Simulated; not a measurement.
# A single-point run on Ge2Pd

One self-consistent run on Ge2Pd (a known cell with an atom removed, added or exchanged), nothing relaxed, to see its forces and stress, its levels, and how its atoms share the electrons.

Program: an electronic-structure code. Level of theory: DFT, a composed functional ({exchange: {pbe: {weight: 1.0, kappa: 0.978, mu: 0.2546}}, correlation: pbe}), no spin polarisation, plane waves, PAW. These are calculated values, not measurements.

## 1. The structure

Cell: a = 4.880 Å, b = 4.871 Å, c = 6.758 Å, α = 88.24°, β = 89.24°, γ = 61.55°. First neighbours, in Å of the first eight atoms: Pd1: 7 Ge at 2.50 to 2.87, 1 Pd at 2.71; Pd2: 5 Ge at 2.46 to 2.82, 1 Pd at 2.63; Ge3: 7 Ge at 2.57 to 2.91, 3 Pd at 2.74 to 2.94; Ge4: 4 Ge at 2.57 to 2.82, 4 Pd at 2.65 to 2.87; Ge5: 3 Pd at 2.50 to 2.85, 4 Ge at 2.59 to 2.77; Ge6: 3 Pd at 2.46 to 2.77, 3 Ge at 2.65 to 2.76; Ge7: 6 Ge at 2.65 to 2.96, 4 Pd at 2.69 to 2.98; Ge8: 5 Pd at 2.58 to 2.93, 5 Ge at 2.61 to 2.97.

The coordinates stand in the input below.

The run starts from a saved solution of this cell (checkpoint.read), perhaps found on another mesh.

## 2. The calculation

Contents of input.yaml:

```yaml
crystal:
  lattice:
    - [2.499705, 4.191553, 0.032932]
    - [-2.489894, 4.185889, 0.075493]
    - [-0.058118, 0.085478, 6.75751]
  atoms:
    - { symbol: Pd, position: [0.522788, 0.490353, 0.507839] }
    - { symbol: Pd, position: [0.525144, 0.010273, 0.84831] }
    - { symbol: Ge, position: [0.013903, 0.492913, 0.172211] }
    - { symbol: Ge, position: [0.139895, 0.19037, 0.505867] }
    - { symbol: Ge, position: [0.815127, 0.346297, 0.827744] }
    - { symbol: Ge, position: [0.656276, 0.155724, 0.164364] }
    - { symbol: Ge, position: [0.828581, 0.829307, 0.502676] }
    - { symbol: Ge, position: [0.207138, 0.657319, 0.83193] }
    - { symbol: Pd, position: [0.329461, 0.831374, 0.165644] }
kpoints:
  mp_grid: { grid: [4, 4, 3], shift: [0.5, 0.5, 0.5] }
magnetization:
  spin_polarized: false
scf:
  occupations: { method: cold, width: 0.0225 }
  lower_state_search: "off"
  max_iter: 200
hamiltonian:
  pseudopotentials: { kind: paw }
  xc:
    exchange: { pbe: { weight: 1.0, kappa: 0.978, mu: 0.2546 } }
    correlation: pbe
basis:
  ecutwfc: 420
  fft_grid_basis: typed
output:
  forces: true
  stress: true
  eigenvalues: true
  bader: true
  populations: true
  elf: true
  write_potential: true
  volumetric_format: npy
  dos:
    e_range: [-12, 8]
    de: 0.05
    projected: { site_lists: { Ge: [Ge], Pd: [Pd] } }
checkpoint:
  read: saved_state
```

Log:

```text
Warning: checkpoint.read: basis.xc_grid differs: saved 1, current 2 (points along each axis for each point of the dense box; where the key is left out runs that use forces, runs that use the stress, dielectric runs by a finite field, finite-displacement phonons, runs of phonons.displacement_patterns under a GGA or a meta-GGA, phonons by method: dfpt, dielectric runs by the response, runs on support functions, runs on PAW files under a meta-GGA or a hybrid on one, runs at kind: all_electron or under a hybrid on a GGA, runs under a text's formulas of a gradient, and runs on PAW files that evaluate rPW86 or Becke's exchange or LYP's correlation can take a finer level, which can go by the root key accuracy; a number is taken as typed: the saved number, typed, holds this deck to the state's level, where the deck is accepted there); the SCF iterates at this deck's level from the saved density; a trajectory continued from that state goes on on another energy surface; basis.xc_grid: 1, typed and accepted, keeps it on the saved one
Warning: RAYON_NUM_THREADS=1 ignored (pool sized by the plan → 1); use --threads N
Engine: dft, aarch64-unknown-linux-gnu
Pseudopotentials: kind: paw
Pseudopotential: Pd, paw, valence charge 18, recommended cutoff 420 eV (normal), Pd.paw
Pseudopotential: Ge, paw, valence charge 14, recommended cutoff 420 eV (normal), Ge.paw
Functional definition: unnamed
  exchange = pbe_x(kappa = 0.978, mu = 0.2546)
  correlation = pbe_c
Crystal: 9 atoms, lattice volume = 141.199 Å³
Basis set: ecut = 420 eV, 2743 PW (Γ), exchange–correlation on 72×72×96 points (8 copies of the dense FFT grid, shifted against one another)
Bands: 83, of which v1, the nominal top of the filled ones, is band 69 counted from 1 (68 counted from 0)
Symmetry: 1 space group operations
Space group: P1 (ITA 1), of the structure as read, at distance tolerance 5.2e-5 Å
k-points: 24 of 48 (time reversal used)
Non-local potential: Pd, projectors of the file, l = 0: 2, l = 1: 2, l = 2: 2, l = 3: 1
Non-local potential: Ge, projectors of the file, l = 0: 2, l = 1: 2, l = 2: 3, l = 3: 1
PAW form: soft (Blöchl's): semilocal exchange-correlation on the pseudo side does not see the compensation charge
PAW frozen core: Pd, regenerated for the run's functional, and the local potential with it (the file was generated under x = pbe(κ = 0.804, μ = 0.2195149727645171), c = pbe(β = 0.06672455060314922))
PAW frozen core: Ge, regenerated for the run's functional, and the local potential with it (the file was generated under x = pbe(κ = 0.804, μ = 0.2195149727645171), c = pbe(β = 0.06672455060314922))
PAW one-centre angular grid: Pd, 590 points (default); XC on 64 Gauss nodes
PAW one-centre angular grid: Ge, 590 points (default); XC on 64 Gauss nodes
Initial density: read from a saved state, or passed on in memory by an earlier SCF of this step, an earlier step, the calling program or the single point that the run made first
Initial wavefunctions: pseudopotential atomic-orbital guess
Functional: x = pbe(κ = 0.978, μ = 0.2546), c = pbe(β = 0.06672455060314922)
iter 1 solved again at ethr=6.22e-7 eV; its pass at ethr=3.10e-3 eV (dr2=8.59e-4 eV) is discarded
SCF iter   1: F=—  HF=-46889.807499 eV  |F-HF|=—  |Δ(HF+E_count)|=         —  Δρ=1.16e-3  dr2=8.16e-4  ethr=6.22e-7  ⟨swp⟩=3.0  Hψ=11621  notcnv=0
preconditioner: auto → Kerker (q_TF=auto, 2.718 Å⁻¹)  [metal: Δε(μ)=0.022 eV  Ē_g=19.069 eV  σ=0.022 eV  W_gap=0.41  n_scr=46 (ndim 8)  ℏωp=33.4 eV  f_vac=0.000  D(μ)=13.26/eV (n_scr^D=180)]
SCF iter   2: F=—  HF=-46889.808503 eV  |F-HF|=—  |Δ(HF+E_count)|=   1.00e-3  S|Δr|=    0.00e0  Δρ=6.37e-4  dr2=2.69e-4  ethr=5.91e-7  ⟨swp⟩=1.0  Hψ=1992  notcnv=0
SCF iter   3: F=—  HF=-46889.808901 eV  |F-HF|=—  |Δ(HF+E_count)|=   3.98e-4  S|Δr|=    0.00e0  Δρ=1.02e-4  dr2=1.47e-5  ethr=1.95e-7  ⟨swp⟩=2.0  Hψ=2642  notcnv=0
SCF iter   4: F=—  HF=-46889.808923 eV  |F-HF|=—  |Δ(HF+E_count)|=   2.14e-5  S|Δr|=    0.00e0  Δρ=4.37e-5  dr2=1.84e-6  ethr=1.06e-8  ⟨swp⟩=2.0  Hψ=3362  notcnv=0
SCF iter   5: F=—  HF=-46889.808922 eV  |F-HF|=—  |Δ(HF+E_count)|=   2.56e-7  S|Δr|=    0.00e0  Δρ=1.90e-5  dr2=3.58e-7  ethr=1.33e-9  ⟨swp⟩=2.0  Hψ=3293  notcnv=0
SCF iter   6: F=-46889.808923 eV  HF=-46889.808923 eV  |F-HF|=1.73e-8  |Δ(HF+E_count)|=   3.09e-7  S|Δr|=    0.00e0  Δρ=4.80e-6  dr2=4.41e-8  ethr=7.25e-11  ⟨swp⟩=7.0  Hψ=10663  notcnv=0
SCF 1 converged in 6 iterations: F = -46889.808923 eV  dr2 = 4.41e-8
SCF converged after 6 iterations
Stability not checked: this state was not tested for a lower state beside it, because cold or Methfessel-Paxton smearing, or corrected tetrahedra, fill the levels in a way that the test cannot read (fill_not_monotonic; see scf.lower_state_search)
Free energy (F): -46889.808923 eV
Harris-Foulkes:  -46889.808923 eV  (|F-HF|=1.73e-8)
Internal energy: -46889.807698 eV  (E = F + TS)
E sigma→0 (E₀):  -46889.808514 eV
Entropy (-TS):   -0.001224 eV (-0.136 meV/atom)
Fermi energy:    15.934583 eV
Step filling:    the computed levels leave a gap of 0.0012 eV = 0.1 smearing widths at the electron count; against every level under it full and every level over it empty, smearing changes F+E_penalty+E_count by -0.805 meV and its σ→0 estimate by -0.397 meV
--- Per-component energies (eV) ---
  E_band       = -962.600957
  E_kinetic    = 2224.744733
  E_local      = -17786.407129  (includes V_loc(G=0)·N_el)
  E_nonlocal   = 3143.679267
  E_hartree    = 7665.872969
  E_xc         = -973.286358
  E_vxc        = -1035.303209  (∫ρ·V_xc dr)
  E_paw        = -23554.006725  (= ΣΔE_a)
  E_vpaw       = -2841.059117  (= ΣTr[D̂ρ^β])
  E_aug_tail   = 0.002504  (compensation charges beyond the density's cutoff)
  E_ewald      = -17607.810273
  E_core_change = -2.596686  (= ΣΔE_core)
  E_smearing   = -0.001224  (= −TS)
  E_closure    = 0.000000  (closes the sum)
  Σ components = -46889.808923   (vs F -46889.808923, Δ=0.00e0)
--- Forces (eV/Å), atoms counted from 1 ---
  atom   1  Pd    -0.40874265    -0.56938488    -0.09387197
  atom   2  Pd    -0.10953903    -0.33150772    -1.82079507
  atom   3  Ge    -0.15360794    -0.10418661    -0.38692425
  atom   4  Ge     1.35551064     0.15207641    -0.23186998
  atom   5  Ge     0.58089771     0.65160141     0.70957756
  atom   6  Ge     0.06149574     0.42909512     0.70540731
  atom   7  Ge    -0.30062549     0.09368404     0.33302269
  atom   8  Ge    -0.84663713     0.00972108     0.22187456
  atom   9  Pd    -0.17878163    -0.33109987     0.56358982
  max |Σ_I F_I| component: 2.98e-5 eV/Å
--- Stress (GPa, compression-positive) ---
       14.789081       1.756248       0.988855
        1.756248      11.906941      -2.707112
        0.988855      -2.707112      24.808461
  P = ⅓ Tr σ = 17.1682 GPa (171.682 kbar)
--- Band table (eV; the first three rows and the last of 24) ---
  k-point 0: bands = ["-69.0027", "-68.9377", "-68.6904", "-34.8152", "-34.7856", "-34.7701", "-34.7304", "-34.7133", "-34.6045", "-34.5063", "-34.4045", "-34.3774", "-9.1049", "-9.0798", "-9.0761", "-9.0641", "-9.0596", "-9.0406", "-9.0288", "-9.0254", "-9.0135", "-9.0043", "-9.0008", "-8.9930", "-8.9880", "-8.9785", "-8.9723", "-8.9669", "-8.9521", "-8.9415", "-8.9362", "-8.9338", "-8.9168", "-8.9103", "-8.8990", "-8.8865", "-8.8768", "-8.8669", "-8.8531", "-8.8510", "-8.8455", "-8.8301", "2.6328", "4.7681", "6.3062", "7.9897", "8.5875", "9.7632", "10.1893", "10.4164", "10.7741", "11.2060", "11.3329", "11.5101", "11.7327", "11.9724", "12.2313", "12.4755", "12.7716", "12.9525", "13.2412", "13.5783", "13.7660", "13.9732", "14.3681", "14.6975", "14.9103", "15.3896", "15.5903", "15.7224", "16.2681", "16.8059", "16.9939", "17.3734", "17.6100", "18.0554", "18.7403", "19.6889", "20.7185", "21.4760", "21.6419", "22.5490", "23.3694"]
  k-point 1: bands = ["-69.0027", "-68.9377", "-68.6904", "-34.8165", "-34.7858", "-34.7709", "-34.7348", "-34.7056", "-34.6045", "-34.5063", "-34.4050", "-34.3778", "-9.0995", "-9.0783", "-9.0705", "-9.0650", "-9.0520", "-9.0409", "-9.0347", "-9.0243", "-9.0199", "-9.0104", "-9.0036", "-8.9960", "-8.9903", "-8.9772", "-8.9753", "-8.9657", "-8.9530", "-8.9433", "-8.9389", "-8.9283", "-8.9222", "-8.9131", "-8.8950", "-8.8854", "-8.8742", "-8.8613", "-8.8546", "-8.8502", "-8.8447", "-8.8282", "3.3022", "3.4052", "7.4863", "8.0326", "8.5690", "9.7090", "10.2115", "10.4876", "10.7461", "10.9781", "11.3185", "11.5531", "11.8176", "11.8560", "12.0164", "12.3378", "12.6947", "13.0218", "13.2915", "13.4839", "13.5574", "13.9059", "14.0575", "14.3375", "14.7484", "15.0663", "15.6058", "15.9258", "16.3735", "17.1285", "17.5124", "17.9385", "18.2905", "18.6473", "19.3357", "19.6592", "20.1678", "21.1333", "21.3471", "21.7119", "22.6311"]
  k-point 2: bands = ["-69.0027", "-68.9377", "-68.6904", "-34.8162", "-34.7856", "-34.7707", "-34.7344", "-34.7070", "-34.6045", "-34.5063", "-34.4049", "-34.3777", "-9.1054", "-9.0819", "-9.0754", "-9.0612", "-9.0560", "-9.0426", "-9.0281", "-9.0237", "-9.0133", "-9.0054", "-8.9996", "-8.9954", "-8.9905", "-8.9823", "-8.9706", "-8.9647", "-8.9526", "-8.9442", "-8.9367", "-8.9321", "-8.9161", "-8.9110", "-8.8988", "-8.8878", "-8.8794", "-8.8616", "-8.8550", "-8.8512", "-8.8450", "-8.8286", "2.6503", "4.6308", "6.5779", "7.7735", "9.0938", "9.3216", "10.3097", "10.4545", "10.7430", "10.9530", "11.2772", "11.4886", "11.6992", "11.9249", "12.1951", "12.4836", "12.7278", "13.0424", "13.2310", "13.6119", "13.6556", "13.9227", "14.3900", "14.7131", "14.8991", "15.4192", "15.6999", "16.0544", "16.6019", "16.7986", "17.0510", "17.4168", "17.6738", "18.3302", "18.7234", "19.6303", "19.9181", "21.1271", "21.7471", "22.3342", "23.2832"]
  k-point 23: bands = ["-69.0027", "-68.9377", "-68.6904", "-34.8153", "-34.7857", "-34.7702", "-34.7305", "-34.7133", "-34.6046", "-34.5063", "-34.4045", "-34.3774", "-9.1092", "-9.0931", "-9.0784", "-9.0674", "-9.0598", "-9.0534", "-9.0393", "-9.0338", "-9.0273", "-9.0175", "-9.0047", "-8.9970", "-8.9861", "-8.9760", "-8.9714", "-8.9566", "-8.9424", "-8.9339", "-8.9280", "-8.9142", "-8.9092", "-8.9024", "-8.8968", "-8.8905", "-8.8700", "-8.8636", "-8.8539", "-8.8475", "-8.8424", "-8.8291", "3.8191", "5.2288", "5.9048", "6.4878", "7.7200", "7.8993", "10.2413", "10.5318", "11.0931", "11.4387", "11.5931", "11.8198", "12.0983", "12.1797", "12.4052", "12.4985", "12.6289", "12.7220", "12.8665", "13.0923", "13.3155", "13.5506", "13.9913", "14.1345", "14.4966", "15.3957", "15.9314", "16.4356", "17.5054", "18.2048", "18.6012", "18.9936", "19.4966", "19.7507", "20.3047", "20.5323", "20.8885", "21.2164", "21.6053", "22.0807", "22.5320"]
--- Löwdin populations: 9 sites ---
  site symbol       q [e]
     0     Pd     17.2804
     1     Pd     17.2893
     2     Ge     14.1187
     3     Ge     14.2861
     4     Ge     14.2044
     5     Ge     14.3548
     6     Ge     14.2165
     7     Ge     14.3117
     8     Pd     17.3197
  spilling = 0.004481 (of n_electrons = 138.000000)
--- Bader charges: 9 sites ---
  site symbol  charge [e]  shift [e]
     0     Pd     -0.3406     0.0003
     1     Pd     -0.3285     0.0000
     2     Ge      0.1830     0.0000
     3     Ge      0.1151     0.0001
     4     Ge      0.1615     0.0002
     5     Ge      0.1974     0.0001
     6     Ge      0.1482     0.0000
     7     Ge      0.1833     0.0002
     8     Pd     -0.3193     0.0001
  estimated error of the sums over rays = 5.7e-4 e
```

Run time: 2.3 min. Hardware: 1 thread of an Arm CPU, shared host; peak memory 0.49 GiB.

## 3. How far from equilibrium

The largest forces, with each atom's nearest neighbour:

| atom | force (eV/Å) | nearest | distance (Å) | direction |
| --- | --- | --- | --- | --- |
| Pd2 | 1.854 | Ge6 | 2.46 | away from it |
| Ge4 | 1.384 | Ge3 | 2.57 | across |
| Ge5 | 1.125 | Pd1 | 2.50 | away from it |
| Ge8 | 0.875 | Pd1 | 2.58 | away from it |
| Ge6 | 0.828 | Pd2 | 2.46 | away from it |
| Pd1 | 0.707 | Ge5 | 2.50 | away from it |
| Pd9 | 0.678 | Ge8 | 2.61 | away from it |
| Ge7 | 0.458 | Ge6 | 2.65 | across |

Principal stresses (compression positive): 10.50, 15.61, 25.39 GPa; their mean, the pressure, is 17.17 GPa.

## 4. Total and projected density of states

Counts of states in windows (eV from the Fermi level; tetrahedra), total and projected:

| from | to | total | Ge s | Ge p | Pd d |
| --- | --- | --- | --- | --- | --- |
| -4.5 | -4.0 | 4.94 | 0.18 | 1.12 | 3.59 |
| -4.0 | -3.5 | 5.32 | 0.15 | 1.04 | 4.07 |
| -3.5 | -3.0 | 5.29 | 0.21 | 0.88 | 4.14 |
| -3.0 | -2.5 | 4.71 | 0.24 | 0.72 | 3.69 |
| -2.5 | -2.0 | 3.62 | 0.29 | 0.51 | 2.77 |
| -2.0 | -1.5 | 3.40 | 0.44 | 0.82 | 2.08 |
| -1.5 | -1.0 | 2.47 | 0.30 | 0.87 | 1.23 |
| -1.0 | -0.5 | 2.01 | 0.36 | 0.90 | 0.69 |
| -0.5 | 0.0 | 1.88 | 0.28 | 0.99 | 0.53 |
| 0.0 | 0.5 | 1.55 | 0.24 | 0.88 | 0.35 |
| 0.5 | 1.0 | 1.84 | 0.29 | 1.10 | 0.33 |
| 1.0 | 1.5 | 1.67 | 0.22 | 1.05 | 0.22 |
| 1.5 | 2.0 | 1.99 | 0.24 | 1.27 | 0.23 |
| 2.0 | 2.5 | 2.04 | 0.20 | 1.33 | 0.20 |
| 2.5 | 3.0 | 1.82 | 0.16 | 1.21 | 0.14 |
| 3.0 | 3.5 | 2.04 | 0.18 | 1.33 | 0.12 |

## 5. How the electrons are shared

By element, from the tables in the log (a charge is positive for electrons lost):

| element | atoms | Bader charge (e) | Bader volume (Å³) | Löwdin charge (e) |
| --- | --- | --- | --- | --- |
| Pd | 3 | -0.34 to -0.32 | 16.5 to 16.8 | +0.68 to +0.72 |
| Ge | 6 | +0.12 to +0.20 | 15.0 to 15.6 | -0.36 to -0.12 |

The Löwdin projection spills 0.4 % of the electrons and depends on the orbitals chosen; where it disagrees with Bader's partition, neither is an observable.

## 6. Real-space fields

Maps in the plane spanned by a and b at height 0.848 along c (axes of the input's cell), one cell: a runs left to right (15 points from zero), b bottom to top (15 points), 62° apart. Near the nuclei they are pseudo-fields.

Valence density. Values in e/Å³, 15 rows by 15 columns:
```
 0.23  0.25  0.23  0.20  0.21  0.36  1.40  6.49 11.30 11.00  5.61  1.11  0.32  0.19  0.20
 0.34  0.46  0.47  0.37  0.27  0.25  0.42  1.27  3.86  5.30  3.31  1.00  0.35  0.22  0.24
 0.47  1.09  1.83  1.23  0.55  0.32  0.26  0.34  0.64  1.03  0.95  0.55  0.28  0.21  0.27
 0.51  1.96 10.70 12.10  2.43  0.58  0.29  0.22  0.25  0.31  0.34  0.28  0.21  0.19  0.25
 0.39  1.37 13.70 48.10 16.10  1.57  0.42  0.25  0.21  0.23  0.24  0.22  0.18  0.17  0.21
 0.26  0.58  2.88 18.60 19.10  3.03  0.61  0.31  0.25  0.27  0.32  0.31  0.25  0.19  0.18
 0.20  0.30  0.62  1.79  3.34  1.75  0.62  0.35  0.31  0.39  0.57  0.69  0.52  0.33  0.22
 0.23  0.20  0.28  0.43  0.64  0.64  0.44  0.33  0.32  0.48  1.21  3.09  2.55  0.90  0.38
 0.34  0.20  0.18  0.22  0.30  0.34  0.31  0.27  0.29  0.46  1.51 11.20 23.70  5.97  0.91
 0.54  0.24  0.16  0.17  0.22  0.27  0.28  0.26  0.26  0.36  0.87  6.64 39.00 25.00  2.71
 0.72  0.30  0.18  0.17  0.25  0.39  0.48  0.41  0.32  0.31  0.46  1.28  6.97 12.50  3.43
 0.60  0.30  0.20  0.20  0.35  0.84  1.63  1.65  0.88  0.45  0.35  0.47  0.90  1.62  1.31
 0.36  0.25  0.18  0.20  0.42  1.58  5.29  7.49  5.25  1.59  0.50  0.32  0.36  0.43  0.46
 0.23  0.19  0.16  0.17  0.35  1.54  7.41 12.40 12.20  6.93  1.42  0.39  0.24  0.23  0.24
 0.19  0.18  0.16  0.16  0.24  0.79  4.89 12.00 13.80 11.60  4.19  0.70  0.25  0.18  0.18
```

ELF. Ten even steps from '0' (0.01) to '9' (0.55):
```
677643797896345
777774369996347
764577434664347
740036643333347
750004665554446
773003666667755
577424667666776
657766677653367
765677667650016
774345545761003
775333433675102
775335775367655
775338999746777
664337967973566
554335973795345
```

Atoms within 0.2 Å of the plane, in fractions of a and b: Pd at (0.53, 0.01), Ge at (0.82, 0.35), Ge at (0.21, 0.66).

Along short contacts, where the density is least:

| contact | length (Å) | minimum at (fraction) | density (e/Å³) | ELF |
| --- | --- | --- | --- | --- |
| Pd2–Ge6 | 2.457 | 0.53 | 0.471 | 0.37 |
| Ge3–Ge4 | 2.570 | 0.50 | 0.371 | 0.55 |
| Pd2–Pd9 | 2.626 | 0.50 | 0.373 | 0.20 |

```
fraction  Pd2–Ge6  Ge3–Ge4  Pd2–Pd9
     0.2     8.44     4.07     7.63
     0.3      2.9    0.881     2.12
     0.4    0.829    0.449    0.591
     0.5    0.481    0.371    0.373
     0.6    0.523    0.448    0.596
     0.7     1.03    0.877     2.14
     0.8     4.87     4.08     7.66
```

(Smooth valence density in e/Å³ at fractions of each contact.)

## 7. What came out

| quantity | value |
| --- | --- |
| largest force | 1.854 eV/Å on Pd2 |
| pressure | 17.2 GPa |
| character | metal |
| density of states, mean within 0.25 eV of the Fermi level | 3.6 per eV per cell |
| Bader charges | Pd -0.34 to -0.32, Ge +0.12 to +0.20 e |

It is a metal; within 0.25 eV of the Fermi level the density of states averages 3.6 per eV per cell, mostly Ge p (56 %), Pd d (24 %) and Ge s (15 %). At 17.2 GPa the cell is compressed and would expand, and unequal principal stresses would change its shape. Ge loses most charge (+0.16 e on average) and Pd gains most (-0.33 e). The atoms are not at rest: the largest force, 1.85 eV/Å, acts on Pd2.

Caveats: the k mesh is coarse if the cell is a metal; forces and stress of this functional can be off on datasets made for PBE.
